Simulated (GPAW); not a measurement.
Wanted: an ASE script for a GPAW 26.7.0 run.

```
Task                : relaxation of cell and atoms
Functional          : PBE
Potentials or basis : GPAW PAW data sets (gpaw-data 1.2.1)
Cutoff              : 800 eV
Basis               : pw
k mesh              : 5 × 5 × 5
Occupations         : fermi-dirac, width 0.05 eV
Spin                : no spin polarisation
Maxiter             : 150
Optimizer           : BFGS
Fmax                : 0.02 eV/Å
Max steps           : 60
Convergence         : density=1e-05 forces=0.0001
```

The system is Zr3MoC.

```
CELL_PARAMETERS angstrom
4.94251 0.00000 0.00000
0.00000 4.94251 0.00000
0.00000 0.00000 4.94251
ATOMIC_POSITIONS crystal
Zr 0.50000 0.00000 0.00000
Zr 0.00000 0.50000 0.00000
Zr 0.00000 0.00000 0.50000
Mo 0.00000 0.00000 0.00000
C 0.50000 0.50000 0.50000
```

The cell was built by a generator and needn't be a form met in nature.

One way to write it, as run:

run.py

```python
from ase import Atoms
from ase.filters import FrechetCellFilter
from ase.io import write
from ase.optimize import BFGS
from gpaw import GPAW, PW

atoms = Atoms(['Zr', 'Zr', 'Zr', 'Mo', 'C'],
              cell=[[4.94251, 0.0, 0.0],
                    [0.0, 4.94251, 0.0],
                    [0.0, 0.0, 4.94251]],
              scaled_positions=[[0.5, 0.0, 0.0],
                                [0.0, 0.5, 0.0],
                                [0.0, 0.0, 0.5],
                                [0.0, 0.0, 0.0],
                                [0.5, 0.5, 0.5]],
              pbc=True)

calc = GPAW(mode=PW(800),
            xc='PBE',
            kpts={'size': (5, 5, 5), 'gamma': True},
            occupations={'name': 'fermi-dirac', 'width': 0.05},
            nbands=49,
            convergence={'density': 1e-05, 'forces': 0.0001},
            maxiter=150,
            txt='gpaw.txt')
atoms.calc = calc
opt = BFGS(FrechetCellFilter(atoms), trajectory='relax.traj', logfile='-')
done = opt.run(fmax=0.02, steps=60)
calc.write('gs.gpw')
write('result.traj', atoms)
print('Converged:', done)
print('Cell:', atoms.cell.cellpar().round(4))
print('Volume:', round(atoms.get_volume(), 4))
print(atoms.get_scaled_positions().round(5))
```

Potentials or basis: GPAW PAW data sets (gpaw-data 1.2.1), pw.

Launch:

```console
$ OMP_NUM_THREADS=1 python run.py
```

Results of the run:

```yaml
Relaxed_volume: 24.24 Å³/atom
Relaxed_cell: a = 4.949 Å, b = 4.949 Å, c = 4.949 Å, α = 90.00°, β = 90.00°, γ = 90.00°
Space_group_after_relaxing_to_0.05_Å: Pm-3m (No. 221)
Energy_gained_by_relaxing: 0.1 meV/atom
Ionic_steps: 3
Pressure_after_relaxing: 0.0 GPa
Band_gap_on_the_k_mesh: none (metal or under the smearing width)
```

Caveat: the real-space grid changes only in steps as the cell moves.

Run time: 3 min on 1 thread of Arm Neoverse V2, on a shared host, peak memory 0.37 GiB.
